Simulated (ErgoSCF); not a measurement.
# ZnCl (SMILES [Cl][Zn]) at 3 levels

We compute a comparison of 3 runs (UHF/def2-SVP, UHF/pcseg-1, UPBE0/def2-SVP) of ZnCl. 

Program for the calculation: ErgoSCF 3.8.

3 further runs of the same task are left out: 3 that didn't finish.

### 1 The structure to begin with

ZnCl has 2 atoms, charge 0, and is taken as a doublet. As SMILES, `[Cl][Zn]`. Geometry: a GFN2-xTB relaxation, a rough one for these elements and not checked as a minimum.

Bond lengths: Cl1–Zn2 2.210 Å.

### 2 The energy at UHF/def2-SVP (run 1)

Input file ergo.in:

```
set_nthreads(1)
molecule_inline
Cl  -1.77893148   0.58762924  -0.92175171
Zn   1.77893148  -0.58762924   0.92175171
EOF
scf.max_number_of_iterations = 120
scf.use_diagonalization = 1
tmpdir = "."
scf.output_mulliken_pop = 1
basis = "def2-SVP"
spin_polarization = 1
run "HF"
```

The basis set def2-SVP is read from a file made from the Basis Set Exchange's data (not shown).

Run with:

```
$ ergo ergo.in
```

Output:

```text
[...]
INSC SCF_general constructor, number of basis functions: 49
[...]
INSC Energy   1 =      -1457.21954206042
[...]
INDE E_LUMO =          0.00067313410
[...]
INSC Energy  19 =      -2236.94792699719  ( diff     -0.000000000002728 )
[...]
RESC CONVERGED after  19 iterations.
RESC FINAL ENERGY:      -2236.94792699719
RESC FINAL <S2> =          0.75451107325
[...]
INSC SCF: dipole_moment_x [atomic units] =       1.39744741
INSC SCF: dipole_moment_y [atomic units] =      -0.46161472
INSC SCF: dipole_moment_z [atomic units] =       0.72408609
[...]
```

Wall time 17 s (1 thread of Arm Neoverse V2, shared host); peak memory 0.26 GiB.

### 3 The energy at UHF/pcseg-1 (run 2)

Input file run.inp:

```
set_nthreads(1)
molecule_inline
Cl  -1.77893148   0.58762924  -0.92175171
Zn   1.77893148  -0.58762924   0.92175171
EOF
scf.use_diagonalization = 1
basis = "pcseg-1"
spin_polarization = 1
tmpdir = "."
scf.output_mulliken_pop = 1
scf.max_number_of_iterations = 120
run "HF"
```

The basis set pcseg-1 is read from a file made from the Basis Set Exchange's data (not shown).

Run with:

```
$ ergo run.inp
```

Output:

```text
[...]
INSC SCF_general constructor, number of basis functions: 49
[...]
INSC Energy   1 =      -1465.73026903201
[...]
INDE E_LUMO =         -0.00738599885
[...]
INSC Energy  15 =      -2237.07471184717  ( diff      0.000000000000000 )
[...]
RESC CONVERGED after  15 iterations.
RESC FINAL ENERGY:      -2237.07471184717
RESC FINAL <S2> =          0.75445249469
[...]
INSC SCF: dipole_moment_x [atomic units] =       1.57362912
INSC SCF: dipole_moment_y [atomic units] =      -0.51981231
INSC SCF: dipole_moment_z [atomic units] =       0.81537448
[...]
```

It took 19 s on 1 thread of Arm Neoverse V2, shared host; peak memory 0.26 GiB.

### 4 The energy at UPBE0/def2-SVP (run 3)

Input file input.ego:

```
set_nthreads(1)
scf.max_number_of_iterations = 120
XC.sparse_mode = 0
spin_polarization = 1
scf.use_diagonalization = 1
basis = "def2-SVP"
tmpdir = "."
XC.radint = 1e-11
scf.output_mulliken_pop = 1
XC.angint = 41
charge = 0
molecule_inline Angstrom
Cl    -0.941370     0.310960    -0.487770
Zn     0.941370    -0.310960     0.487770
EOF
run "PBE0"
```

The basis set def2-SVP is read from a file made from the Basis Set Exchange's data (not shown).

Run with:

```
$ ergo input.ego
```

Output:

```text
[...]
INDF Weighted mixed functional:
[...]
INSC Energy   1 =      -1472.48631086436
[...]
INDE E_LUMO =         -0.12103464815
[...]
INSC Energy  17 =      -2238.80446454226  ( diff     -0.000000000036380 )
[...]
RESC CONVERGED after  17 iterations.
RESC FINAL ENERGY:      -2238.80446454226
RESC FINAL <S2> =          0.75242833861
[...]
INSC SCF: dipole_moment_x [atomic units] =       1.15941993
INSC SCF: dipole_moment_y [atomic units] =      -0.38298785
INSC SCF: dipole_moment_z [atomic units] =       0.60075252
[...]
```

Run time: 18 s. Hardware: 1 thread of Arm Neoverse V2, shared host; peak memory 0.26 GiB.

### 5 Overview of the runs

| run | level | integration grid | radint | energy (Eh) | dipole moment (D) | ⟨S²⟩ | wall time |
| --- | --- | --- | --- | --- | --- | --- | --- |
| 1 | UHF/def2-SVP | – | – | -2236.947927 | 4.17 | 0.755 | 17 s |
| 2 | UHF/pcseg-1 | – | – | -2237.074712 | 4.69 | 0.754 | 19 s |
| 3 | UPBE0/def2-SVP | Turbo | 1e-11 | -2238.804465 | 3.46 | 0.752 | 18 s |

### 6 What came out

| quantity | value |
| --- | --- |
| run 3: total energy | -2238.80446 Eh |
| run 3: dipole moment | 3.46 D |
| run 3: ⟨S²⟩ | 0.752 |

The dipole moment (its size) runs from 3.46 D (UPBE0/def2-SVP) to 4.69 D (UHF/pcseg-1). The two ends differ in method and basis. All runs together took 54 s, the longest 19 s.
